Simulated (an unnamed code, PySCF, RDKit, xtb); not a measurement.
# Which structure has the formula C2H5AlLi+?, part 2 of 2

Only the formula C2H5AlLi+ is given (charge +1). Aim: find the structure of lowest free energy at 298.15 K, then its properties.

xtb, the unnamed code and PySCF; isolated molecules.

## (10) c228a at CCSD(T)/def2-TZVP

input.yaml reads:

```yaml
crystal:
  periodic: [false, false, false]
  atoms:
    - {symbol: C, position_ang: [-2.195081, -1.757324, 0.579470]}
    - {symbol: C, position_ang: [1.182779, -0.098990, 0.922240]}
    - {symbol: Al, position_ang: [-0.503453, -1.043162, 0.858463]}
    - {symbol: Li, position_ang: [-3.578829, -1.123410, -0.765966]}
    - {symbol: H, position_ang: [-2.089479, -2.834126, 0.302427]}
    - {symbol: H, position_ang: [-2.770374, -1.703545, 1.535251]}
    - {symbol: H, position_ang: [1.851229, -0.524717, 1.698629]}
    - {symbol: H, position_ang: [1.017918, 0.974469, 1.154425]}
    - {symbol: H, position_ang: [1.701050, -0.164324, -0.057847]}
basis:
  gaussian:
    orbitals: def2-TZVP
total_charge: 1
correlation:
  method: ccsd_t
  frozen_orbitals: {Al: 5, Li: 0, H: 0, C: 1}
```

The run is started by

```
$ dft run input.yaml --threads 1 --pin off --max-ram 2610MiB --events-out events.jsonl --progress --plain --runs-dir runs
```

Output, cut to the lines that bear on the results:

```text
Warning: RAYON_NUM_THREADS=1 ignored (pool sized by the plan → 1); use --threads N
Functional definition: HF
  name "HF"
[...]
1022 factors; integrals over basis functions are off by at most 1.1e-3 eV
[...]
mean field -8920.75135769 eV, -327.8315656927 hartree, gradient 3.6e-6 eV, S^2 0.000000; 0 other end points of the search recorded, 0 dependent functions left out
7 core orbitals not correlated: weight in the atoms' cores, before any rotation towards them, 1.000 or more for the frozen orbitals, at most 0.000 for the correlated occupied ones
reference -8920.75135769 eV, -327.8315656927 hartree; 9, 9 occupied and 127, 127 virtual orbitals, 1022 factors
second order -12.01560455 eV of doubles, -0.00000000 eV of singles
cycle   1  -12.64607480 eV  change   -6.3e-1 eV  update   7.7e-2
[...]
cycle  10  -13.01472129 eV  change    7.4e-6 eV  update   1.2e-5
perturbative correction -0.50719871 eV, -0.0186392088 hartree
Total energy: -8934.27327769 eV, -328.3284870873 hartree
```

It took 21 s on 1 thread of Arm Neoverse V2, shared host; peak memory 0.86 GiB.

For c960 the log finds that unrestricted Hartree-Fock orbitals lie lower, a sign to watch the closed-shell reference there.

## (11) The ranking

Energies in kcal/mol from c009a; G adds the thermal terms to the CCSD(T)/def2-TZVP energy.

```tsv
label	SMILES	spin	PBE-D3(BJ)/def2-SVP	HF/def2-TZVP	MP2/def2-TZVP	CCSD(T)/def2-TZVP	G	share at equilibrium	T1
c009a	[Li][Al+][CH2]C	singlet	0.0	0.0	0.0	0.0	0.0	90.0 %	0.011
c228a	[Li][CH2][Al+][CH3]	singlet	1.7	10.5	1.1	4.4	1.3	10.0 %	0.012
c960	[Al][CH2]1[Li][H][CH2]1 ‡	singlet	2.1	8.9	5.1	4.6	5.2	< 0.1 %	0.010
```

‡ marks the bonded skeleton alone, with all bonds drawn single: no Lewis structure was assigned that passes a check against the bond lengths.

Lowest found: c009a, `[Li][Al+][CH2]C`, a singlet of point group Cs. Bond lengths: C1–C2 1.544 Å, C1–Al3 1.957 Å, Al3–Li4 2.764 Å, C1–H5 1.117 Å, C1–H6 1.117 Å, C2–H7 1.109 Å, C2–H8 1.109 Å, C2–H9 1.109 Å. Some angles: C2–C1–Al3 116.6°, C1–Al3–Li4 180.0°, C1–C2–H7 110.7°, C1–C2–H8 112.3°, C1–C2–H9 112.3°, C2–C1–H5 110.9°, C2–C1–H6 110.8°, Al3–C1–H5 106.6°, Al3–C1–H6 106.6°, H7–C2–H8 106.8°.

```xyz
9

C    -0.5199   -0.5003    1.2110
C     0.5693   -1.3983    0.5845
Al   -2.3179   -0.6416    0.4504
Li   -4.8570   -0.8404   -0.6228
H    -0.2314    0.5767    1.1488
H    -0.6201   -0.7014    2.3050
H     1.5444   -1.2396    1.0877
H     0.3316   -2.4773    0.6792
H     0.7252   -1.1828   -0.4920
```

## (12) Density, orbitals and dipole (PBE0/def2-TZVPD)

input.yaml reads:

```yaml
crystal:
  periodic: [false, false, false]
  atoms:
    - {symbol: C, position_ang: [-0.519946, -0.500318, 1.211026]}
    - {symbol: C, position_ang: [0.569300, -1.398335, 0.584495]}
    - {symbol: Al, position_ang: [-2.317939, -0.641578, 0.450398]}
    - {symbol: Li, position_ang: [-4.856958, -0.840364, -0.622773]}
    - {symbol: H, position_ang: [-0.231371, 0.576735, 1.148830]}
    - {symbol: H, position_ang: [-0.620069, -0.701389, 2.304978]}
    - {symbol: H, position_ang: [1.544428, -1.239561, 1.087672]}
    - {symbol: H, position_ang: [0.331606, -2.477321, 0.679214]}
    - {symbol: H, position_ang: [0.725209, -1.182775, -0.492033]}
basis:
  gaussian:
    orbitals: def2-TZVPD
total_charge: 1
hamiltonian:
  xc: {name: PBE0}
output: {forces: true, orbitals: {seedname: orbitals}}
```

The run is started by

```
$ dft run input.yaml --threads 1 --pin off --max-ram 2610MiB --events-out events.jsonl --progress --plain --runs-dir runs
```

Output, cut to the lines that bear on the results:

```text
Warning: RAYON_NUM_THREADS=1 ignored (pool sized by the plan → 1); use --threads N
Functional definition: PBE0
  name "PBE0"
[...]
1062 factors; their error is unknown
[...]
mean field -8945.60796416 eV, -328.7450291322 hartree, gradient 1.4e-5 eV, S^2 0.000000; 0 other end points of the search recorded, 0 dependent functions left out
[...]
reference -8945.60800375 eV, -328.7450305869 hartree; 16, 16 occupied and 163, 163 virtual orbitals, 1062 factors
Total energy: -8945.60800375 eV, -328.7450305869 hartree
Atom 0 at    -0.519946    -0.500318     1.211026 Å, force     0.011584     0.235712     0.264487 eV/Å
Atom 1 at     0.569300    -1.398335     0.584495 Å, force     0.252265    -0.143340    -0.073761 eV/Å
Atom 2 at    -2.317939    -0.641578     0.450398 Å, force     0.178247    -0.011434     0.047340 eV/Å
Atom 3 at    -4.856958    -0.840364    -0.622773 Å, force     0.071615     0.007094     0.031893 eV/Å
Atom 4 at    -0.231371     0.576735     1.148830 Å, force    -0.096206    -0.513224     0.013185 eV/Å
Atom 5 at    -0.620069    -0.701389     2.304978 Å, force     0.080276     0.067136    -0.511692 eV/Å
Atom 6 at     1.544428    -1.239561     1.087672 Å, force    -0.480843    -0.070922    -0.239932 eV/Å
Atom 7 at     0.331606    -2.477321     0.679214 Å, force     0.085427     0.523293    -0.045183 eV/Å
Atom 8 at     0.725209    -1.182775    -0.492033 Å, force    -0.102366    -0.094314     0.513662 eV/Å
Dipole moment:    -2.438416     0.041485    -0.773815 e Å
```

Run time: 6.9 s. Hardware: 1 thread of Arm Neoverse V2, shared host.

## (13) Frequencies after a tight-binding relaxation (GFN2-xTB)

start.xyz reads:

```xyz
9
c009a
C     -0.519946    -0.500318     1.211026
C      0.569300    -1.398335     0.584495
Al    -2.317939    -0.641578     0.450398
Li    -4.856958    -0.840364    -0.622773
H     -0.231371     0.576735     1.148830
H     -0.620069    -0.701389     2.304978
H      1.544428    -1.239561     1.087672
H      0.331606    -2.477321     0.679214
H      0.725209    -1.182775    -0.492033
```

The run is started by

```
$ xtb start.xyz --gfn 2 --ohess tight --chrg 1
```

Output, cut to the lines that bear on the results:

```text
* xtb version 6.7.1
[...]
          :  # basis functions                  27          :
[...]
          :  # electrons                        16          :
[...]
          :  Hamiltonian                  GFN2-xTB          :
[...]
          :  net charge                          1          :
          :  unpaired electrons                  0          :
[...]
   *** convergence criteria satisfied after 12 iterations ***
[...]
   *** GEOMETRY OPTIMIZATION CONVERGED AFTER 12 ITERATIONS ***
[...]
   *** convergence criteria satisfied after 3 iterations ***
[...]
         ::                     SUMMARY                     ::
         :::::::::::::::::::::::::::::::::::::::::::::::::::::
         :: total energy              -7.727977611783 Eh    ::
         :: gradient norm              0.000089479544 Eh/a0 ::
         :: HOMO-LUMO gap              2.542691846712 eV    ::
         ::.................................................::
         :: SCC energy                -7.834483567328 Eh    ::
         :: -> isotropic ES            0.108662513873 Eh    ::
         :: -> anisotropic ES         -0.015267154550 Eh    ::
         :: -> anisotropic XC         -0.013103462931 Eh    ::
         :: -> dispersion             -0.003278044226 Eh    ::
         :: repulsion energy           0.106505955545 Eh    ::
         :: add. restraining           0.000000000000 Eh    ::
         :: total charge               1.000000000000 e     ::
         :::::::::::::::::::::::::::::::::::::::::::::::::::::
[...]
         8        2.0000           -0.5096107             -13.8672 (HOMO)
         9                         -0.4161684             -11.3245 (LUMO)
[...]
molecular dipole:
                 x           y           z       tot (Debye)
 q only:       -5.638      -1.538       0.069
   full:       -6.651      -1.667      -0.415      17.459
molecular quadrupole (traceless):
[...]
          | TOTAL ENERGY               -7.727977611783 Eh   |
          | TOTAL ENTHALPY             -7.657837924844 Eh   |
          | TOTAL FREE ENERGY          -7.695217080139 Eh   |
          | GRADIENT NORM               0.000089453398 Eh/α |
[...]
```

## (14) Electronic excitations (TD-PBE0/def2-SVPD)

An in-house driver calls PySCF's response routines at TD-PBE0/def2-SVPD; it has no typed input.

Output:

```text
coarse grid: 7976 points
cycle   1  E = -328.4858018913  dE =  1.630e-01  |g| = 3.686e-01  |ddm| = 3.196e+00
cycle   2  E = -328.4511100871  dE =  3.469e-02  |g| = 5.155e-01  |ddm| = 1.655e+00
cycle   3  E = -328.5328281626  dE = -8.172e-02  |g| = 3.085e-02  |ddm| = 8.406e-01
cycle   4  E = -328.5330846496  dE = -2.565e-04  |g| = 1.261e-02  |ddm| = 1.061e-01
cycle   5  E = -328.5331260698  dE = -4.142e-05  |g| = 4.707e-03  |ddm| = 2.728e-02
cycle   6  E = -328.5331316421  dE = -5.572e-06  |g| = 6.586e-04  |ddm| = 8.229e-03
final grid: 72016 points
cycle   7  E = -328.5760984601  dE = -7.565e-06  |g| = 5.771e-03  |ddm| = 4.389e-02
cycle   8  E = -328.5760915651  dE =  6.895e-06  |g| = 7.587e-03  |ddm| = 1.617e-02
cycle   9  E = -328.5761075616  dE = -1.600e-05  |g| = 3.676e-04  |ddm| = 9.373e-03
cycle  10  E = -328.5761075960  dE = -3.437e-08  |g| = 9.429e-05  |ddm| = 6.299e-04
cycle  11  E = -328.5761075982  dE = -2.244e-09  |g| = 1.349e-05  |ddm| = 1.363e-04
cycle  12  E = -328.5761075983  dE = -5.423e-11  |g| = 2.315e-06  |ddm| = 3.790e-05
converged SCF energy = -328.5761075983

Static polarisability (au): isotropic 70.317, principal 59.512 62.546 88.893

Singlet excitations
state   eV       nm        f      main configurations
  1   3.3517    369.9   0.04467   H->L 0.98
  2   3.3861    366.2   0.04999   H->L+1 0.98
  3   4.7120    263.1   0.27684   H->L+2 0.98
  4   5.8652    211.4   0.04905   H->L+4 0.63, H->L+3 0.33
  5   5.9004    210.1   0.04556   H->L+5 0.95
  6   5.9363    208.9   0.00102   H-2->L 0.96
  7   6.0597    204.6   0.00074   H-2->L+1 0.95
  8   6.1774    200.7   0.12147   H-1->L 0.94

Triplet excitations (Tamm-Dancoff, eV): 2.4192 2.4576 4.0513
```

The roots found:

```tsv
excited state	energy (eV)	strength
1	3.352	0.0447
2	3.386	0.0500
3	4.712	0.2768
4	5.865	0.0491
5	5.900	0.0456
6	5.936	0.0010
7	6.060	0.0007
8	6.177	0.1215
```

## (15) NMR shieldings (GIAO PBE0/pcSseg-1)

An in-house driver calls PySCF's response routines at GIAO PBE0/pcSseg-1; it has no typed input.

Output:

```text
coarse grid: 7976 points
cycle   1  E = -328.6234787913  dE =  1.875e-01  |g| = 3.839e-01  |ddm| = 2.369e+00
cycle   2  E = -328.5854410244  dE =  3.804e-02  |g| = 5.398e-01  |ddm| = 9.787e-01
cycle   3  E = -328.6721782093  dE = -8.674e-02  |g| = 3.273e-02  |ddm| = 5.271e-01
cycle   4  E = -328.6724274549  dE = -2.492e-04  |g| = 1.433e-02  |ddm| = 6.373e-02
cycle   5  E = -328.6724709233  dE = -4.347e-05  |g| = 4.748e-03  |ddm| = 1.559e-02
cycle   6  E = -328.6724763121  dE = -5.389e-06  |g| = 8.818e-04  |ddm| = 4.085e-03
final grid: 72016 points
cycle   7  E = -328.6869357116  dE = -7.148e-06  |g| = 5.988e-03  |ddm| = 1.230e-02
cycle   8  E = -328.6869286963  dE =  7.015e-06  |g| = 7.841e-03  |ddm| = 1.064e-02
cycle   9  E = -328.6869452265  dE = -1.653e-05  |g| = 4.325e-04  |ddm| = 6.303e-03
cycle  10  E = -328.6869452670  dE = -4.056e-08  |g| = 1.178e-04  |ddm| = 4.262e-04
cycle  11  E = -328.6869452704  dE = -3.383e-09  |g| = 1.752e-05  |ddm| = 9.762e-05
cycle  12  E = -328.6869452705  dE = -7.014e-11  |g| = 2.698e-06  |ddm| = 2.156e-05
converged SCF energy = -328.6869452705

GIAO shielding tensors (ppm)
atom      isotropic    diamagn.    paramagn.     s11        s22        s33       span
  0 C      141.665     250.816    -109.151    111.598    125.120    188.276     76.677
  1 C      179.559     245.864     -66.305    172.952    178.222    187.504     14.552
  2 Al     109.332     792.990    -683.658   -246.105   -207.109    781.210   1027.314
  3 Li      93.081      95.138      -2.058     88.912     89.053    101.277     12.365
  4 H       30.060      30.696      -0.636     26.831     29.534     33.814      6.984
  5 H       30.060      28.159       1.900     26.831     29.534     33.814      6.983
  6 H       29.378      28.000       1.377     24.684     26.923     36.525     11.841
  7 H       29.887      28.045       1.843     25.765     27.983     35.914     10.149
  8 H       29.887      29.975      -0.087     25.765     27.984     35.913     10.149
```

Isotropic shieldings, averaged over atoms that the bond graph makes equivalent (absolute, not shifts):

```tsv
atoms	shielding (ppm)
C1	141.7
C2	179.6
Al3	109.3
Li4	93.1
H5, H6	30.06
H7, H8, H9	29.72
```

## (16) One electron fewer at the same geometry (PBE0/def2-TZVPD)

Changes to input.yaml since step 12:

```diff
@@ -15,5 +15,7 @@
     orbitals: def2-TZVPD
-total_charge: 1
+total_charge: 2
+magnetization:
+  spin_polarized: true
+  initial_magnetization: 1
 hamiltonian:
   xc: {name: PBE0}
-output: {forces: true, orbitals: {seedname: orbitals}}
```

The run is started by

```
$ dft run input.yaml --threads 1 --pin off --max-ram 2610MiB --events-out events.jsonl --progress --plain --runs-dir runs
```

Output:

```text
Warning: RAYON_NUM_THREADS=1 ignored (pool sized by the plan → 1); use --threads N
Functional definition: PBE0
  name "PBE0"
  parameter a = 0.25
  parameter kappa = 0.804
  parameter beta = 0.06672455060314922
  exchange = (1 - a)*pbe_x(kappa = kappa, mu = beta*pi^2/3) + a*exact_x
  correlation = pbe_c(beta = beta)
1062 factors; their error is unknown
mean field evaluation 1: about -8891.6231 eV, gradient 8.9e1 eV
mean field evaluation 2: about -8516.8225 eV, gradient 1.7e2 eV
mean field evaluation 4: about -8929.8023 eV, gradient 2.0e1 eV
mean field evaluation 8: about -8933.0679 eV, gradient 3.8e-1 eV
mean field evaluation 16: about -8933.0668 eV, gradient 3.4e-3 eV
mean field -8933.06676682 eV, -328.2841486304 hartree, gradient 7.3e-5 eV, S^2 0.763598; 0 other end points of the search recorded, 0 dependent functions left out
reference -8933.06680125 eV, -328.2841498956 hartree; 16, 15 occupied and 163, 164 virtual orbitals, 1062 factors
Total energy: -8933.06680125 eV, -328.2841498956 hartree
```

Wall time 9 s (1 thread of Arm Neoverse V2, shared host).

Difference from the parent: 12.54 eV.

## (17) One electron more at the same geometry (PBE0/def2-TZVPD)

input.yaml reads:

```yaml
crystal:
  periodic: [false, false, false]
  atoms:
    - symbol: C
      position_ang: [-0.519946, -0.500318, 1.211026]
    - symbol: C
      position_ang: [0.569300, -1.398335, 0.584495]
    - symbol: Al
      position_ang: [-2.317939, -0.641578, 0.450398]
    - symbol: Li
      position_ang: [-4.856958, -0.840364, -0.622773]
    - symbol: H
      position_ang: [-0.231371, 0.576735, 1.148830]
    - symbol: H
      position_ang: [-0.620069, -0.701389, 2.304978]
    - symbol: H
      position_ang: [1.544428, -1.239561, 1.087672]
    - symbol: H
      position_ang: [0.331606, -2.477321, 0.679214]
    - symbol: H
      position_ang: [0.725209, -1.182775, -0.492033]
basis:
  gaussian:
    orbitals: def2-TZVPD
magnetization:
  spin_polarized: true
  initial_magnetization: 1
hamiltonian:
  xc: pbe0
scf:
  lower_state_search: off
```

The run is started by

```
$ dft run input.yaml --threads 1 --pin off --max-ram 2610MiB --events-out events.jsonl --progress --plain --runs-dir runs
```

Output, cut to the lines that bear on the results:

```text
Warning: RAYON_NUM_THREADS=1 ignored (pool sized by the plan → 1); use --threads N
Functional definition: PBE0
  name "PBE0"
[...]
1062 factors; their error is unknown
[...]
mean field -8950.16261852 eV, -328.9124095926 hartree, gradient 1.9e-6 eV, S^2 0.757235; 0 other end points of the search recorded, 0 dependent functions left out
reference -8950.16267536 eV, -328.9124116814 hartree; 17, 16 occupied and 162, 163 virtual orbitals, 1062 factors
Total energy: -8950.16267536 eV, -328.9124116814 hartree
Checks for a lower state left out: stability, starts, cluster_reference, orbital_swaps, neighbouring_geometries, increment
```

It took 36 s on 1 thread of Arm Neoverse V2, shared host; peak memory 0.55 GiB.

Parent less the species with the added electron: 4.55 eV.

## (18) The triplet at the same geometry (PBE0/def2-TZVPD)

input.yaml reads:

```yaml
crystal:
  periodic: [false, false, false]
  atoms:
    - {symbol: C, position_ang: [-0.519946, -0.500318, 1.211026]}
    - {symbol: C, position_ang: [0.569300, -1.398335, 0.584495]}
    - {symbol: Al, position_ang: [-2.317939, -0.641578, 0.450398]}
    - {symbol: Li, position_ang: [-4.856958, -0.840364, -0.622773]}
    - {symbol: H, position_ang: [-0.231371, 0.576735, 1.148830]}
    - {symbol: H, position_ang: [-0.620069, -0.701389, 2.304978]}
    - {symbol: H, position_ang: [1.544428, -1.239561, 1.087672]}
    - {symbol: H, position_ang: [0.331606, -2.477321, 0.679214]}
    - {symbol: H, position_ang: [0.725209, -1.182775, -0.492033]}
basis:
  gaussian:
    orbitals: def2-TZVPD
total_charge: 1
magnetization:
  spin_polarized: true
  initial_magnetization: 2
hamiltonian:
  xc: pbe0
```

The run is started by

```
$ dft run input.yaml --threads 1 --pin off --max-ram 2610MiB --events-out events.jsonl --progress --plain --runs-dir runs
```

Output:

```text
Warning: RAYON_NUM_THREADS=1 ignored (pool sized by the plan → 1); use --threads N
Functional definition: PBE0
  name "PBE0"
  parameter a = 0.25
  parameter kappa = 0.804
  parameter beta = 0.06672455060314922
  exchange = (1 - a)*pbe_x(kappa = kappa, mu = beta*pi^2/3) + a*exact_x
  correlation = pbe_c(beta = beta)
1062 factors; their error is unknown
mean field evaluation 1: about -8904.1386 eV, gradient 8.1e1 eV
mean field evaluation 2: about -8451.9957 eV, gradient 1.7e2 eV
mean field evaluation 4: about -8940.3979 eV, gradient 1.7e1 eV
mean field evaluation 8: about -8943.2087 eV, gradient 5.7e-1 eV
mean field evaluation 16: about -8943.2090 eV, gradient 3.4e-3 eV
mean field evaluation 32: about -8943.2077 eV, gradient 4.7e-2 eV
mean field -8943.20904542 eV, -328.6568704943 hartree, gradient 7.2e-6 eV, S^2 2.005789; 3 other end points of the search recorded, 0 dependent functions left out
reference -8943.20909106 eV, -328.6568721716 hartree; 17, 15 occupied and 162, 164 virtual orbitals, 1062 factors
Total energy: -8943.20909106 eV, -328.6568721716 hartree
```

Wall time 49 s (1 thread of Arm Neoverse V2, shared host); peak memory 0.56 GiB.

It lies 2.40 eV above the singlet.

## (19) Stability of the closed-shell solution (PBE0/def2-SVP)

run.py reads:

```python
from pyscf import gto, dft

mol = gto.Mole()
mol.atom = '''
C     -0.519946    -0.500318     1.211026
C      0.569300    -1.398335     0.584495
Al    -2.317939    -0.641578     0.450398
Li    -4.856958    -0.840364    -0.622773
H     -0.231371     0.576735     1.148830
H     -0.620069    -0.701389     2.304978
H      1.544428    -1.239561     1.087672
H      0.331606    -2.477321     0.679214
H      0.725209    -1.182775    -0.492033
'''
mol.max_memory = 1860
mol.verbose = 3
mol.charge = 1
mol.basis = 'def2-svp'
mol.build()

calc0 = dft.RKS(mol)
calc0.xc = 'pbe0'
calc0 = calc0.density_fit(auxbasis='def2-universal-jkfit')
calc0.grids.level = 3
calc0.max_cycle = 100
calc0.kernel()
if not calc0.converged:
    calc0 = calc0.newton().run(calc0.mo_coeff, calc0.mo_occ)

energy = calc0.e_tot
print('E(%s) = %.9f' % ('PBE0', energy))
mo_i, mo_e, stable_i, stable_e = calc0.stability(internal=True, external=True, return_status=True)
print('stable: internal', stable_i, 'external', stable_e)
```

The run is started by

```
$ OMP_NUM_THREADS=1 python run.py
```

Output:

```text
converged SCF energy = -328.570571943705
E(PBE0) = -328.570571944
<class 'pyscf.df.df_jk.DFRKS'> wavefunction is stable in the internal stability analysis
<class 'pyscf.df.df_jk.DFRKS'> wavefunction is stable in the real -> complex stability analysis
<class 'pyscf.df.df_jk.DFRKS'> wavefunction is stable in the RHF/RKS -> UHF/UKS stability analysis
stable: internal True external True
```

## (20) Summary of results

What follows sums up all 2 parts.

| quantity | value |
| --- | --- |
| lowest structure found | [Li][Al+][CH2]C, singlet, Cs |
| next finalist | [Li][CH2][Al+][CH3], singlet, 1.3 kcal/mol higher in G |
| share at equilibrium, among the finalists | 90.0 % |
| funnel | 35 starts, 20 minima at GFN2-xTB, 15 screening runs, 6 relaxed, 3 ranked |
| harmonic wavenumbers, lowest and highest (PBE-D3(BJ)/def2-SVP) | 64 and 3064 cm⁻¹ |
| rotational constants, same geometry | 0.8369, 0.08713, 0.08134 cm⁻¹ |
| HOMO energy (PBE0/def2-TZVPD) | -10.58 eV |
| LUMO energy (PBE0/def2-TZVPD) | -6.07 eV |
| HOMO–LUMO gap (PBE0/def2-TZVPD) | 4.51 eV |
| lowest excitation (TD-PBE0/def2-SVPD) | 3.35 eV (f = 0.045) |
| strongest of the states computed, same level | 4.71 eV (f = 0.277) |
| lowest triplet excitation, same level, Tamm-Dancoff | 2.42 eV |
| vertical ionisation energy | 12.54 eV |
| vertical recombination energy (electron added) | 4.55 eV |
| vertical triplet less singlet | +2.40 eV |

`[Li][Al+][CH2]C` comes out lowest. Its margin of 1.3 kcal/mol is inside the likely error of CCSD(T)/def2-TZVP with harmonic terms (about 2 kcal/mol), so the order of the first two is not settled. PBE-D3(BJ)/def2-SVP, HF/def2-TZVP and MP2/def2-TZVP already put its bonding pattern lowest among the structures in one piece. The search is not exhaustive (a finite list of starts, one conformer a finalist), so a lower isomer can't be ruled out. Patterns outside the rules of the enumeration were met only by chance. Bonds to the alkali or alkaline-earth atom are largely ionic, and its place along soft bends is ill-defined.
